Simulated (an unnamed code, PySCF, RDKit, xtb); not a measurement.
# C2H8NSc: which of the isomers drawn lies lowest?, part 3 of 3

Which of a sample of isomers of C2H8NSc is the most stable in the gas at 298.15 K, and what are its properties? The sample is small against all isomers, and the most stable one of this formula need not be in it. One structure proposed beforehand is put among the starts (marked given), to see whether the search confirms or beats it.

xtb, the unnamed code and PySCF; isolated molecules.

**16. The cation at the same geometry (PBE0/def2-TZVPD)**

The input, input.yaml:

```yaml
crystal:
  periodic: [false, false, false]
  atoms:
    - {symbol: C, position_ang: [1.292007, -0.887329, 0.892422]}
    - {symbol: C, position_ang: [-2.366604, -0.074274, 0.259419]}
    - {symbol: N, position_ang: [0.004995, 2.457308, 1.214332]}
    - {symbol: Sc, position_ang: [-0.342384, 0.576174, 0.806876]}
    - {symbol: H, position_ang: [2.146336, -0.604094, 0.247418]}
    - {symbol: H, position_ang: [0.968508, -1.896143, 0.573258]}
    - {symbol: H, position_ang: [1.704282, -0.992882, 1.915002]}
    - {symbol: H, position_ang: [-3.118694, 0.196228, 1.025619]}
    - {symbol: H, position_ang: [-2.431347, -1.169442, 0.117653]}
    - {symbol: H, position_ang: [-2.712582, 0.390714, -0.684323]}
    - {symbol: H, position_ang: [0.902778, 2.864689, 1.473988]}
    - {symbol: H, position_ang: [-0.677489, 3.214618, 1.207100]}
basis:
  gaussian:
    orbitals: def2-TZVPD
total_charge: 1
magnetization:
  spin_polarized: true
  initial_magnetization: 1
hamiltonian:
  xc: {name: PBE0}
```

Run with:

```console
$ dft run input.yaml --threads 2 --pin off --max-ram 5220MiB --events-out events.jsonl --progress --plain --runs-dir runs
```

Output, cut to the lines that bear on the results:

```text
Warning: RAYON_NUM_THREADS=2 ignored (pool sized by the plan → 2); use --threads N
Functional definition: PBE0
  name "PBE0"
[...]
1495 factors; their error is unknown
[...]
mean field -24378.33412205 eV, -895.8872547568 hartree, gradient 2.0e-5 eV, S^2 0.763931; 5 other end points of the search recorded, 0 dependent functions left out
reference -24378.33416609 eV, -895.8872563753 hartree; 24, 23 occupied and 207, 208 virtual orbitals, 1495 factors
Total energy: -24378.33416609 eV, -895.8872563753 hartree
```

Run time: 15 s. Hardware: 2 threads of Intel Xeon Platinum 8488C (Sapphire Rapids), shared host; peak memory 0.81 GiB.

Difference from the parent: 8.41 eV.

**17. The anion at the same geometry (PBE0/def2-TZVPD)**

input.yaml: that of step 16 with these lines changed.

```diff
@@ -5,3 +5,3 @@
     - {symbol: C, position_ang: [-2.366604, -0.074274, 0.259419]}
-    - {symbol: N, position_ang: [0.004995, 2.457308, 1.214332]}
+    - {symbol: "N", position_ang: [0.004995, 2.457308, 1.214332]}
     - {symbol: Sc, position_ang: [-0.342384, 0.576174, 0.806876]}
@@ -16,9 +16,6 @@
 basis:
-  gaussian:
-    orbitals: def2-TZVPD
-total_charge: 1
-magnetization:
-  spin_polarized: true
-  initial_magnetization: 1
-hamiltonian:
-  xc: {name: PBE0}
+  gaussian: {orbitals: def2-TZVPD}
+scf: {lower_state_search: off}
+total_charge: -1
+magnetization: {spin_polarized: true, initial_magnetization: 1}
+hamiltonian: {xc: pbe0}
```

Run with:

```console
$ dft run input.yaml --threads 2 --pin off --max-ram 5220MiB --events-out events.jsonl --progress --plain --runs-dir runs
```

Output, cut to the lines that bear on the results:

```text
Warning: RAYON_NUM_THREADS=2 ignored (pool sized by the plan → 2); use --threads N
[... 2 set-up lines as earlier in the session ...]
[...]
1495 factors; their error is unknown
[...]
mean field -24386.90539785 eV, -896.2022433327 hartree, gradient 5.8e-6 eV, S^2 0.751786; 0 other end points of the search recorded, 0 dependent functions left out
reference -24386.90545343 eV, -896.2022453753 hartree; 25, 24 occupied and 206, 207 virtual orbitals, 1495 factors
Total energy: -24386.90545343 eV, -896.2022453753 hartree
Checks for a lower state left out: stability, starts, cluster_reference, orbital_swaps, neighbouring_geometries, increment
```

It took 6.3 s on 2 threads of Intel Xeon Platinum 8488C (Sapphire Rapids), shared host; peak memory 0.73 GiB.

Parent less the species with the added electron: 0.16 eV.

**18. The triplet at the same geometry (PBE0/def2-TZVPD)**

input.yaml: that of step 17 with these lines changed.

```diff
@@ -17,5 +17,3 @@
   gaussian: {orbitals: def2-TZVPD}
-scf: {lower_state_search: off}
-total_charge: -1
-magnetization: {spin_polarized: true, initial_magnetization: 1}
-hamiltonian: {xc: pbe0}
+magnetization: {spin_polarized: true, initial_magnetization: 2}
+hamiltonian: {xc: {name: PBE0}}
```

Run with:

```console
$ dft run input.yaml --threads 2 --pin off --max-ram 5220MiB --events-out events.jsonl --progress --plain --runs-dir runs
```

Output, cut to the lines that bear on the results:

```text
Warning: RAYON_NUM_THREADS=2 ignored (pool sized by the plan → 2); use --threads N
[... 2 set-up lines as earlier in the session ...]
[...]
1495 factors; their error is unknown
[...]
mean field -24383.51363086 eV, -896.0775981951 hartree, gradient 6.0e-6 eV, S^2 2.009694; 7 other end points of the search recorded, 0 dependent functions left out
reference -24383.51369449 eV, -896.0776005334 hartree; 25, 23 occupied and 206, 208 virtual orbitals, 1495 factors
Total energy: -24383.51369449 eV, -896.0776005334 hartree
```

It took 20 s on 2 threads of Intel Xeon Platinum 8488C (Sapphire Rapids), shared host; peak memory 0.81 GiB.

It lies 3.23 eV above the singlet.

**19. What came out**

What follows sums up all 3 parts.

```
                                           quantity                                                                   value
                             lowest structure found                                          [CH3][Sc]([CH3])[NH2], singlet
                                      next finalist             [CH2][Sc]([CH3])[NH3] ‡, triplet, 64.7 kcal/mol higher in G
          share at equilibrium, among the finalists                                                                 100.0 %
                                             funnel  10 starts, 4 minima at GFN2-xTB, 5 screening runs, 3 relaxed, 3 ranked
                    dipole moment (PBE0/def2-TZVPD)                                                                  1.50 D
                      HOMO energy (PBE0/def2-TZVPD)                                                                -6.55 eV
                      LUMO energy (PBE0/def2-TZVPD)                                                                -1.50 eV
                    HOMO–LUMO gap (PBE0/def2-TZVPD)                                                                 5.04 eV
         lowest excitation (TD-CAM-B3LYP/def2-SVPD)                                                     3.35 eV (f = 0.000)
       strongest of the states computed, same level                                                     4.37 eV (f = 0.025)
lowest triplet excitation, same level, Tamm-Dancoff                                                                 3.17 eV
                         vertical ionisation energy                                                                 8.41 eV
                         vertical electron affinity                                                                 0.16 eV
                      vertical triplet less singlet                                                                +3.23 eV
```

The search ends on `[CH3][Sc]([CH3])[NH2]`. Among the finalists first place is clear (64.7 kcal/mol); structures outside the list aren't covered. r2SCAN-D4/def2-SVP, PBE0-D4/def2-SVP, HF/def2-SVP and MP2/def2-SVP already put its bonding pattern lowest among the structures in one piece. A large T1 diagnostic among the finalists warns that one reference determinant may not suffice. It concerns: the finalist [CH3][Sc]([CH3])[NH2] (triplet). The structure proposed beforehand is the winner. The search is not exhaustive (a finite list of starts, one conformer a finalist), so a lower isomer can't be ruled out. Only 1 drawn pattern was tried, so whole families of isomers are missing, and the result ranks this sample alone.

‡ marks the bonded skeleton alone, with all bonds drawn single: no Lewis structure was assigned that passes a check against the bond lengths.
